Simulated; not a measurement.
# PdRuPt3: one candidate of a structure search, part 2 of 4

Aim: relax a trial structure of PdRuPt3 and see where it ends.

DFT PBE, scalar-relativistic, plane waves, PAW.

**3. Coarse relaxation**

Input file input.yaml:

```yaml
crystal:
  lattice:
    - [3.77343656, 0.0, 0.0]
    - [0.0, 3.77343656, 0.0]
    - [0.0, 0.0, 5.83624661]
  atoms:
    - { symbol: Ru, position: [0.0, 0.0, 0.0] }
    - { symbol: Pd, position: [0.5, 0.5, 0.0] }
    - { symbol: Pt, position: [0.0, 0.0, 0.32892341] }
    - { symbol: Pt, position: [0.0, 0.0, 0.67107659] }
    - { symbol: Pt, position: [0.5, 0.5, 0.5] }
basis:
  ecutwfc: 420
kpoints:
  mp_grid: { grid: [4, 4, 4] }
hamiltonian:
  xc: pbe
scf:
  occupations: { method: gaussian, width: 0.1 }
  lower_state_search: "off"
output:
  forces: true
  stress: true
  eigenvalues: true
relax:
  adjacent_minimum: "off"
  f_tol: 0.04
  max_steps: 70
  cell: { stress_tol: 0.4 }
```

Launch:

```sh
$ dft run input.yaml --threads 1 --pin off --max-ram 2560MiB --backend cpu --events-out ev --progress --plain --runs-dir out
```

The program printed:

```text
Warning: RAYON_NUM_THREADS=1 ignored (pool sized by the plan → 1); use --threads N
Engine: dft, x86_64-unknown-linux-gnu
Pseudopotentials: kind: paw
Pseudopotential: Ru, paw, valence charge 16, recommended cutoff 420 eV (normal), Ru.paw
Pseudopotential: Pd, paw, valence charge 18, recommended cutoff 420 eV (normal), Pd.paw
Pseudopotential: Pt, paw, valence charge 18, recommended cutoff 420 eV (normal), Pt.paw
Functional definition: PBE
  parameter kappa = 0.804
  parameter beta = 0.06672455060314922
  exchange = pbe_x(kappa = kappa, mu = beta*pi^2/3)
  correlation = pbe_c(beta = beta)
Crystal: 5 atoms, lattice volume = 83.101 Å³
Basis set: ecut = 420 eV, 1611 PW (Γ), exchange–correlation on 54×54×80 points (8 copies of the dense FFT grid, shifted against one another)
Bands: 53, of which v1, the nominal top of the filled ones, is band 44 counted from 1 (43 counted from 0)
Symmetry: 16 space group operations
Space group: P4/mmm (ITA 123), of the structure as read, at distance tolerance 4.4e-5 Å
k-points: 18 of 64
Non-local potential: Ru, projectors of the file, l = 0: 3, l = 1: 2, l = 2: 2, l = 3: 1
Non-local potential: Pd, projectors of the file, l = 0: 2, l = 1: 2, l = 2: 2, l = 3: 1
Non-local potential: Pt, projectors of the file, l = 0: 3, l = 1: 2, l = 2: 2, l = 3: 1
PAW form: soft (Blöchl's): semilocal exchange-correlation on the pseudo side does not see the compensation charge
PAW one-centre angular grid: Ru, 590 points (default); XC on 64 Gauss nodes
PAW one-centre angular grid: Pd, 590 points (default); XC on 64 Gauss nodes
PAW one-centre angular grid: Pt, 590 points (default); XC on 64 Gauss nodes
Initial density: superposition of atomic densities (neutral atoms: chi_scale 0, normalization atom), corrected by the library's trained network
Initial wavefunctions: pseudopotential atomic-orbital guess
Functional: x = pbe(κ = 0.804, μ = 0.2195149727645171), c = pbe(β = 0.06672455060314922)
SCF iter   1: F=—  HF=-50406.836811 eV  |F-HF|=—  |Δ(HF+E_count)|=         —  Δρ=2.78e-2  dr2=5.08e-1  ethr=1.77e-3  ⟨swp⟩=5.3  Hψ=3398  notcnv=0  defer=6
preconditioner: auto → Kerker (q_TF=auto, 2.754 Å⁻¹)  [metal: Δε(μ)=0.037 eV  Ē_g=7.943 eV  σ=0.100 eV  W_gap=0.21  n_scr=36 (ndim 8)  ℏωp=28.2 eV  f_vac=0.000  D(μ)=6.60/eV (n_scr^D=74)]
SCF iter   2: F=—  HF=-50406.769683 eV  |F-HF|=—  |Δ(HF+E_count)|=   6.71e-2  Δρ=1.33e-2  dr2=1.40e-1  ethr=5.78e-4  ⟨swp⟩=1.3  Hψ=1110  notcnv=0  defer=9
SCF iter   3: F=—  HF=-50406.741033 eV  |F-HF|=—  |Δ(HF+E_count)|=   2.87e-2  Δρ=2.18e-3  dr2=9.87e-3  ethr=1.59e-4  ⟨swp⟩=1.8  Hψ=1065  notcnv=0  defer=9
SCF iter   4: F=—  HF=-50406.739453 eV  |F-HF|=—  |Δ(HF+E_count)|=   1.58e-3  Δρ=6.63e-4  dr2=6.02e-4  ethr=1.12e-5  ⟨swp⟩=1.6  Hψ=988  notcnv=0  defer=9
SCF iter   5: F=—  HF=-50406.739371 eV  |F-HF|=—  |Δ(HF+E_count)|=   8.18e-5  Δρ=1.94e-4  dr2=4.66e-5  ethr=6.84e-7  ⟨swp⟩=2.2  Hψ=1538  notcnv=0  defer=9
SCF iter   6: F=—  HF=-50406.739401 eV  |F-HF|=—  |Δ(HF+E_count)|=   2.98e-5  Δρ=6.62e-5  dr2=3.83e-6  ethr=5.29e-8  ⟨swp⟩=2.3  Hψ=1480  notcnv=0  defer=9
SCF iter   7: F=—  HF=-50406.739401 eV  |F-HF|=—  |Δ(HF+E_count)|=   8.64e-8  Δρ=2.53e-5  dr2=7.65e-7  ethr=4.36e-9  ⟨swp⟩=2.1  Hψ=1449  notcnv=0  defer=9
SCF iter   8: F=-50406.739401 eV  HF=-50406.739401 eV  |F-HF|=8.04e-9  |Δ(HF+E_count)|=   5.11e-9  Δρ=5.93e-6  dr2=3.33e-8  ethr=1.14e-10  ⟨swp⟩=7.8  Hψ=3927  notcnv=0
SCF 1 converged in 8 iterations: F = -50406.739401 eV  dr2 = 3.33e-8
relax step   1: F+E_penalty+E_count = -50406.73940099 eV  Δ(F+E_penalty+E_count) = +0.000e0 eV  max|allowed force component| = 2.033e0 eV/Å  Δτ_max = 0.0000 Å  P = +69.675 GPa  Ω = 83.101 Å³  (8 SCF iters, dr2 threshold 1.00e-7 eV, accepted)
Crystal: 5 atoms, lattice volume = 87.108 Å³
Basis set: ecut = 420 eV, 1693 PW (Γ), exchange–correlation on 54×54×80 points (8 copies of the dense FFT grid, shifted against one another)
Initial density: handed on by an earlier stage of this run
Initial wavefunctions: those handed on with the density
iter 1 solved again at ethr=3.87e-4 eV; its pass at ethr=3.10e-3 eV (dr2=3.40e-1 eV) is discarded
SCF iter   1: F=—  HF=-50410.968527 eV  |F-HF|=—  |Δ(HF+E_count)|=         —  Δρ=1.63e-2  dr2=3.40e-1  ethr=3.87e-4  ⟨swp⟩=1.3  Hψ=4614  notcnv=0
preconditioner: auto → Kerker (q_TF=auto, 2.733 Å⁻¹)  [metal: Δε(μ)=0.092 eV  Ē_g=7.396 eV  σ=0.100 eV  W_gap=0.48  n_scr=36 (ndim 8)  ℏωp=27.6 eV  f_vac=0.000  D(μ)=2.76/eV (n_scr^D=20)]
SCF iter   2: F=—  HF=-50410.939326 eV  |F-HF|=—  |Δ(HF+E_count)|=   2.92e-2  Δρ=7.60e-3  dr2=8.72e-2  ethr=3.87e-4  ⟨swp⟩=1.8  Hψ=992  notcnv=0
SCF iter   3: F=—  HF=-50410.930439 eV  |F-HF|=—  |Δ(HF+E_count)|=   8.89e-3  Δρ=1.07e-3  dr2=1.82e-3  ethr=9.91e-5  ⟨swp⟩=1.8  Hψ=988  notcnv=0
SCF iter   4: F=—  HF=-50410.930192 eV  |F-HF|=—  |Δ(HF+E_count)|=   2.47e-4  Δρ=3.27e-4  dr2=2.66e-4  ethr=2.07e-6  ⟨swp⟩=2.0  Hψ=1655  notcnv=0
SCF iter   5: F=—  HF=-50410.930137 eV  |F-HF|=—  |Δ(HF+E_count)|=   5.52e-5  Δρ=1.10e-4  dr2=1.88e-5  ethr=3.02e-7  ⟨swp⟩=1.1  Hψ=964  notcnv=0
SCF iter   6: F=—  HF=-50410.930133 eV  |F-HF|=—  |Δ(HF+E_count)|=   3.89e-6  Δρ=4.45e-5  dr2=2.33e-6  ethr=2.13e-8  ⟨swp⟩=2.0  Hψ=1461  notcnv=0
SCF iter   7: F=-50410.930133 eV  HF=-50410.930133 eV  |F-HF|=6.57e-8  |Δ(HF+E_count)|=   2.53e-7  Δρ=1.10e-5  dr2=1.39e-7  ethr=5.68e-10  ⟨swp⟩=5.7  Hψ=3615  notcnv=0
SCF 2 converged in 7 iterations: F = -50410.930133 eV  dr2 = 1.39e-7
relax step   2: F+E_penalty+E_count = -50410.93013277 eV  Δ(F+E_penalty+E_count) = -4.191e0 eV  max|allowed force component| = 6.092e-1 eV/Å  Δτ_max = 0.0152 Å  P = +38.447 GPa  Ω = 87.108 Å³  energy of the carried Pulay correction = -3.013e-3 eV  (7 SCF iters, dr2 threshold 5.00e-7 eV, accepted)
Crystal: 5 atoms, lattice volume = 89.479 Å³
Basis set: ecut = 420 eV, 1749 PW (Γ), exchange–correlation on 54×54×80 points (8 copies of the dense FFT grid, shifted against one another)
iter 1 solved again at ethr=2.12e-4 eV; its pass at ethr=3.10e-3 eV (dr2=1.87e-1 eV) is discarded
SCF iter   1: F=—  HF=-50413.510713 eV  |F-HF|=—  |Δ(HF+E_count)|=         —  Δρ=1.63e-2  dr2=1.86e-1  ethr=2.12e-4  ⟨swp⟩=1.2  Hψ=4585  notcnv=0
preconditioner: auto → Kerker (q_TF=auto, 2.721 Å⁻¹)  [metal: Δε(μ)=0.046 eV  Ē_g=7.031 eV  σ=0.100 eV  W_gap=0.25  n_scr=36 (ndim 8)  ℏωp=27.2 eV  f_vac=0.000  D(μ)=7.68/eV (n_scr^D=108)]
SCF iter   2: F=—  HF=-50413.485708 eV  |F-HF|=—  |Δ(HF+E_count)|=   2.50e-2  Δρ=6.26e-3  dr2=3.61e-2  ethr=2.11e-4  ⟨swp⟩=1.2  Hψ=957  notcnv=0
SCF iter   3: F=—  HF=-50413.480978 eV  |F-HF|=—  |Δ(HF+E_count)|=   4.73e-3  Δρ=1.26e-3  dr2=1.50e-3  ethr=4.10e-5  ⟨swp⟩=1.9  Hψ=1004  notcnv=0
SCF iter   4: F=—  HF=-50413.480914 eV  |F-HF|=—  |Δ(HF+E_count)|=   6.36e-5  Δρ=2.27e-4  dr2=5.34e-5  ethr=1.71e-6  ⟨swp⟩=2.2  Hψ=1588  notcnv=0
SCF iter   5: F=—  HF=-50413.480939 eV  |F-HF|=—  |Δ(HF+E_count)|=   2.53e-5  Δρ=8.66e-5  dr2=6.68e-6  ethr=6.07e-8  ⟨swp⟩=2.2  Hψ=1345  notcnv=0
SCF iter   6: F=—  HF=-50413.480939 eV  |F-HF|=—  |Δ(HF+E_count)|=   3.22e-7  Δρ=3.04e-5  dr2=6.43e-7  ethr=7.59e-9  ⟨swp⟩=1.9  Hψ=1133  notcnv=0
SCF iter   7: F=-50413.480939 eV  HF=-50413.480939 eV  |F-HF|=3.95e-8  |Δ(HF+E_count)|=   3.58e-8  Δρ=7.71e-6  dr2=6.81e-8  ethr=5.68e-10  ⟨swp⟩=4.7  Hψ=2955  notcnv=0
SCF 3 converged in 7 iterations: F = -50413.480939 eV  dr2 = 6.81e-8
relax step   3: F+E_penalty+E_count = -50413.48093899 eV  Δ(F+E_penalty+E_count) = -2.551e0 eV  max|allowed force component| = 3.948e-1 eV/Å  Δτ_max = 0.0021 Å  P = +20.237 GPa  Ω = 89.479 Å³  energy of the carried Pulay correction = -4.732e-3 eV  (7 SCF iters, dr2 threshold 5.00e-7 eV, accepted)
[... from here on, the SCF cycles and remarks between the steps are left out ...]
relax step   4: F+E_penalty+E_count = -50415.05718482 eV  Δ(F+E_penalty+E_count) = -1.576e0 eV  max|allowed force component| = 6.583e-2 eV/Å  Δτ_max = 0.0016 Å  P = +9.558 GPa  Ω = 90.156 Å³  energy of the carried Pulay correction = -5.213e-3 eV  (7 SCF iters, dr2 threshold 5.00e-7 eV, accepted)
relax step   5: F+E_penalty+E_count = -50415.93021677 eV  Δ(F+E_penalty+E_count) = -8.730e-1 eV  max|allowed force component| = 1.979e-1 eV/Å  Δτ_max = 0.0043 Å  P = +5.084 GPa  Ω = 88.461 Å³  energy of the carried Pulay correction = -3.999e-3 eV  (7 SCF iters, dr2 threshold 5.00e-7 eV, accepted)
relax step   6: F+E_penalty+E_count = -50416.14068581 eV  Δ(F+E_penalty+E_count) = -2.105e-1 eV  max|allowed force component| = 2.635e-1 eV/Å  Δτ_max = 0.0050 Å  P = +2.041 GPa  Ω = 87.922 Å³  energy of the carried Pulay correction = -3.609e-3 eV  (6 SCF iters, dr2 threshold 5.00e-7 eV, accepted)
relax step   7: F+E_penalty+E_count = -50416.10856086 eV  Δ(F+E_penalty+E_count) = +3.212e-2 eV  max|allowed force component| = 6.662e-1 eV/Å  Δτ_max = 0.0243 Å  P = -4.536 GPa  Ω = 90.328 Å³  energy of the carried Pulay correction = -5.335e-3 eV  (7 SCF iters, dr2 threshold 5.00e-7 eV, rejected (line search))
relax step   8: F+E_penalty+E_count = -50416.15459689 eV  Δ(F+E_penalty+E_count) = -1.391e-2 eV  max|allowed force component| = 2.506e-2 eV/Å  Δτ_max = 0.0073 Å  P = +0.136 GPa  Ω = 88.317 Å³  energy of the carried Pulay correction = -3.895e-3 eV  (8 SCF iters, accepted)
relax step   9: F+E_penalty+E_count = -50416.39836014 eV  Δ(F+E_penalty+E_count) = -2.438e-1 eV  max|allowed force component| = 1.632e-1 eV/Å  Δτ_max = 0.0000 Å  P = +4.021 GPa  Ω = 88.317 Å³  stress off target by 1.11e1 GPa  SCF on the basis re-selected at this cell (its energy is not comparable with the rows above)  (7 SCF iters)
relax step  10: F+E_penalty+E_count = -50416.48289961 eV  Δ(F+E_penalty+E_count) = -8.454e-2 eV  max|allowed force component| = 1.960e-1 eV/Å  Δτ_max = 0.0016 Å  P = +2.101 GPa  Ω = 88.965 Å³  energy of the carried Pulay correction = -4.556e-4 eV  (6 SCF iters, dr2 threshold 5.00e-7 eV, accepted)
relax step  11: F+E_penalty+E_count = -50416.50463981 eV  Δ(F+E_penalty+E_count) = -2.174e-2 eV  max|allowed force component| = 7.486e-2 eV/Å  Δτ_max = 0.0089 Å  P = -0.756 GPa  Ω = 90.340 Å³  energy of the carried Pulay correction = -1.299e-3 eV  (6 SCF iters, dr2 threshold 5.00e-7 eV, accepted)
relax step  12: F+E_penalty+E_count = -50416.50646033 eV  Δ(F+E_penalty+E_count) = -1.821e-3 eV  max|allowed force component| = 1.214e-3 eV/Å  Δτ_max = 0.0029 Å  P = +0.114 GPa  Ω = 89.862 Å³  energy of the carried Pulay correction = -1.031e-3 eV  (6 SCF iters, dr2 threshold 5.00e-7 eV, accepted)
Basis set: ecut = 420 eV, 1725 PW (Γ), exchange–correlation on 48×48×108 points (8 copies of the dense FFT grid, shifted against one another)
iter 1 solved again at ethr=8.66e-8 eV; its pass at ethr=3.10e-3 eV (dr2=7.62e-5 eV) is discarded
SCF iter   1: F=—  HF=-50416.506944 eV  |F-HF|=—  |Δ(HF+E_count)|=         —  Δρ=1.80e-4  dr2=2.11e-6  ethr=8.66e-8  ⟨swp⟩=3.0  Hψ=5707  notcnv=0
preconditioner: auto → Kerker (q_TF=auto, 2.719 Å⁻¹)  [metal: Δε(μ)=0.045 eV  Ē_g=6.616 eV  σ=0.100 eV  W_gap=0.25  n_scr=38 (ndim 8)  ℏωp=27.1 eV  f_vac=0.000  D(μ)=4.17/eV (n_scr^D=38)]
SCF iter   2: F=—  HF=-50416.507077 eV  |F-HF|=—  |Δ(HF+E_count)|=   1.33e-4  Δρ=8.96e-5  dr2=4.98e-7  ethr=2.40e-9  ⟨swp⟩=1.9  Hψ=1523  notcnv=0
SCF iter   3: F=—  HF=-50416.507101 eV  |F-HF|=—  |Δ(HF+E_count)|=   2.44e-5  Δρ=9.03e-6  dr2=1.40e-8  ethr=5.66e-10  ⟨swp⟩=2.0  Hψ=1707  notcnv=0
iter 4 did not close the SCF: its close was put off for the readings that it lacked (scf_convergence_deferred on its scf_iter line)
SCF iter   4: F=-50416.507101 eV  HF=-50416.507101 eV  |F-HF|=7.28e-11  |Δ(HF+E_count)|=   2.02e-7  Δρ=9.99e-7  dr2=6.77e-10  ethr=1.60e-11  ⟨swp⟩=2.1  Hψ=1319  notcnv=0
iter 5 did not close the SCF: its close was put off for the readings that it lacked (scf_convergence_deferred on its scf_iter line)
SCF iter   5: F=-50416.507101 eV  HF=-50416.507101 eV  |F-HF|=4.37e-11  |Δ(HF+E_count)|=  2.11e-10  Δρ=2.83e-7  dr2=1.05e-10  ethr=1.00e-12  ⟨swp⟩=2.3  Hψ=1368  notcnv=0
SCF iter   6: F=-50416.507101 eV  HF=-50416.507101 eV  |F-HF|=0.00e0  |Δ(HF+E_count)|=  7.28e-12  Δρ=9.92e-8  dr2=1.71e-11  ethr=1.00e-12  ⟨swp⟩=2.1  Hψ=2648  notcnv=0
SCF 13 converged in 6 iterations: F = -50416.507101 eV  dr2 = 1.71e-11
relax step  13: F+E_penalty+E_count = -50416.50710134 eV  Δ(F+E_penalty+E_count) = -6.410e-4 eV  max|allowed force component| = 7.712e-4 eV/Å  Δτ_max = 0.0000 Å  P = +0.096 GPa  Ω = 89.862 Å³  stress off target by 1.86e-1 GPa  SCF on the basis re-selected at this cell (its energy is not comparable with the rows above)  (6 SCF iters)
basis re-selected at this cell: Δ(F+E_penalty+E_count) = -6.410e-4 eV, ΔP = -0.018 GPa vs the last step (what re-selecting the basis moved, of the pressure what is left beyond the Pulay correction that the steps carried, after the strain that the cell walked since its last selection, with what the two solves' SCF thresholds leave and, on support functions, any second-order correction that the steps lacked; it is no measure of the basis error at this ecutwfc). The dense FFT grid was sized anew with the basis: this SCF ran on 24×24×54 points, the steps before it on 24×24×50, so part of this shift can come from that change (see relax.cell in the input reference). This SCF's stress stands 1.86e-1 GPa from its target on what of the cell is left free (relax.cell.stress_tol is 4.00e-1 GPa) and its largest allowed force component is 7.71e-4 eV/Å (relax.f_tol is 4.00e-2 eV/Å): within both
SCF converged after 6 iterations
Free energy (F): -50416.507101 eV
Harris-Foulkes:  -50416.507101 eV  (|F-HF|=0.00e0)
Internal energy: -50416.486256 eV  (E = F + TS)
E sigma→0 (E₀):  -50416.496678 eV
Entropy (-TS):   -0.020846 eV (-4.169 meV/atom)
Fermi energy:    17.685200 eV
--- Per-component energies (eV) ---
  E_band       = -999.274379
  E_kinetic    = 2938.109315
  E_local      = -9302.907988  (includes V_loc(G=0)·N_el)
  E_nonlocal   = 1163.876661
  E_hartree    = 3487.464548
  E_xc         = -1139.883360
  E_vxc        = -1352.809354  (∫ρ·V_xc dr)
  E_paw        = -35575.020267  (= ΣΔE_a)
  E_vpaw       = -1420.472925  (= ΣTr[D̂ρ^β])
  E_aug_tail   = 0.000619  (compensation charges beyond the density's cutoff)
  E_ewald      = -11988.125783
  E_smearing   = -0.020846  (= −TS)
  E_closure    = 0.000000  (closes the sum)
  Σ components = -50416.507101   (vs F -50416.507101, Δ=0.00e0)
--- Forces (eV/Å), atoms counted from 1 ---
  atom   1  Ru     0.00000000     0.00000000     0.00000000
  atom   2  Pd    -0.00000000    -0.00000000     0.00000000
  atom   3  Pt     0.00000000     0.00000000     0.00077117
  atom   4  Pt     0.00000000     0.00000000    -0.00077117
  atom   5  Pt     0.00000000     0.00000000     0.00000000
  max |Σ_I F_I| component: 6.31e-30 eV/Å
--- Stress (GPa, compression-positive) ---
        0.185834       0.000000       0.000000
        0.000000       0.185834       0.000000
        0.000000       0.000000      -0.083885
  P = ⅓ Tr σ = 0.0959 GPa (0.959 kbar)
--- Band table (eV; the first three rows and the last of 18) ---
  k-point 0: bands = ["-80.5386", "-80.5216", "-80.4965", "-66.9229", "-55.2225", "-35.1367", "-34.9555", "-34.7924", "-34.7924", "-34.6292", "-34.5888", "-34.5888", "-34.5420", "-34.5420", "-32.8849", "-32.8849", "-32.2791", "-25.3629", "-25.1626", "-25.1626", "9.5021", "11.5558", "11.7083", "11.9195", "12.3855", "12.5678", "13.2484", "13.6991", "13.6991", "13.7932", "13.8065", "14.3705", "14.3705", "14.6528", "14.9661", "14.9661", "15.8820", "15.8903", "16.4242", "16.4242", "16.6524", "16.6876", "17.7724", "17.8264", "18.1164", "18.1164", "18.5820", "20.4255", "23.7595", "23.9381", "23.9381", "26.3962", "28.3178"]
  k-point 1: bands = ["-80.5386", "-80.5217", "-80.4965", "-66.9229", "-55.2225", "-35.1428", "-34.9493", "-34.7924", "-34.7924", "-34.6291", "-34.5888", "-34.5888", "-34.5420", "-34.5420", "-32.8849", "-32.8849", "-32.2791", "-25.3634", "-25.1626", "-25.1626", "9.6628", "11.5706", "11.5718", "11.9208", "12.3710", "12.5304", "13.1981", "13.4940", "13.4940", "13.7769", "13.8005", "14.6829", "14.6829", "14.6940", "15.0255", "15.0255", "15.4222", "15.8921", "16.3886", "16.3886", "16.6685", "16.8413", "17.7670", "17.8568", "17.8568", "18.3442", "18.5800", "20.4251", "23.1558", "24.4597", "24.4597", "27.2991", "27.3394"]
  k-point 2: bands = ["-80.5386", "-80.5217", "-80.4965", "-66.9229", "-55.2225", "-35.1485", "-34.9435", "-34.7924", "-34.7924", "-34.6289", "-34.5889", "-34.5889", "-34.5419", "-34.5419", "-32.8849", "-32.8849", "-32.2791", "-25.3639", "-25.1626", "-25.1626", "9.8712", "11.3000", "11.5889", "11.9221", "12.4927", "12.7465", "12.8426", "13.3641", "13.3641", "13.6779", "13.7946", "14.7351", "14.8345", "14.8345", "15.2061", "15.2180", "15.2180", "15.9021", "16.3245", "16.3245", "16.6489", "17.0163", "17.5887", "17.5887", "17.7615", "18.5781", "18.6950", "20.4246", "22.7406", "25.4650", "25.4650", "26.0729", "26.0729"]
  k-point 17: bands = ["-80.5319", "-80.5211", "-80.5020", "-66.9208", "-55.2206", "-35.1457", "-34.9327", "-34.8353", "-34.8353", "-34.6352", "-34.6038", "-34.6038", "-34.5298", "-34.5298", "-32.9091", "-32.9091", "-32.2756", "-25.3600", "-25.1803", "-25.1803", "11.8506", "12.2923", "12.2923", "12.6946", "12.9823", "13.0825", "13.5043", "14.0552", "14.0552", "14.1660", "14.3248", "14.3248", "14.6830", "15.3605", "15.4485", "15.4485", "15.9074", "16.3087", "16.3943", "16.5003", "16.7722", "17.1213", "17.6478", "17.6478", "18.0723", "20.1252", "20.1252", "20.3653", "20.3653", "20.8500", "22.4347", "22.5349", "24.8495"]
--- Relaxed structure (11 steps of the walk, 10 accepted, 2 SCFs on fresh bases) ---
  F+E_penalty+E_count = -50416.50710134 eV   max|allowed force component| = 7.712e-4 eV/Å   (the final SCF, on the basis selected at the relaxed cell)
  cell:  # Å, volume = 89.8619 Å³
    - [3.4587050728071067, 1.5820925920147293e-33, 0.0]
    - [1.5820925920147293e-33, 3.4587050728071067, 0.0]
    - [0.0, 0.0, 7.511880052921139]
  atoms:
    - { symbol: Ru, position: [1.4880105300913742e-34, -4.7318375987882564e-35, 0.0] }
    - { symbol: Pd, position: [0.5, 0.5, 0.0] }
    - { symbol: Pt, position: [-9.47812964434165e-35, -2.1586968599938844e-35, 0.32361790722995953] }
    - { symbol: Pt, position: [-1.2568390676888888e-34, -3.407262002982727e-35, 0.6763820927700407] }
    - { symbol: Pt, position: [0.5, 0.5, 0.5] }
```

It took 1.9 min on 1 thread of Intel Xeon at 2.50GHz (Skylake/Cascade Lake), shared host; peak memory 0.44 GiB.

Relaxation path:

```
step  E - E(step 1) (eV/cell)  largest force component (eV/Å)  pressure (GPa)  volume (Å³)
   1                   0.0000                          2.0333           69.67        83.10
   2                  -4.1907                          0.6092           38.45        87.11
   3                  -6.7415                          0.3948           20.24        89.48
   4                  -8.3178                          0.0658            9.56        90.16
   5                  -9.1908                          0.1979            5.08        88.46
   6                  -9.4013                          0.2635            2.04        87.92
   7                  -9.3692                          0.6662           -4.54        90.33
   8                  -9.4152                          0.0251            0.14        88.32
   9                  -9.6590                          0.1632            4.02        88.32
  10                  -9.7435                          0.1960            2.10        88.96
  11                  -9.7652                          0.0749           -0.76        90.34
  12                  -9.7671                          0.0012            0.11        89.86
  13                  -9.7677                          0.0008            0.10        89.86
```

Step 1 is the start. Steps 9, 13 each repeat the geometry before them on a plane-wave basis chosen anew, so the energy can jump there without any move. Step 7 was tried and not accepted.

|  | before | after | change |
| --- | --- | --- | --- |
| a (Å) | 3.773 | 3.459 | -8.3 % |
| b (Å) | 3.773 | 3.459 | -8.3 % |
| c (Å) | 5.836 | 7.512 | +28.7 % |
| volume (Å³/atom) | 16.62 | 17.97 | +8.1 % |
| shortest distance (Å) | 1.920 | 2.431 | +26.6 % |
| space group (0.01 Å) | P4/mmm | P4/mmm | same |

Forces and stress were held to the start's 16 operations: a distortion of lower symmetry was not tested.

[end of part 2 of 4]
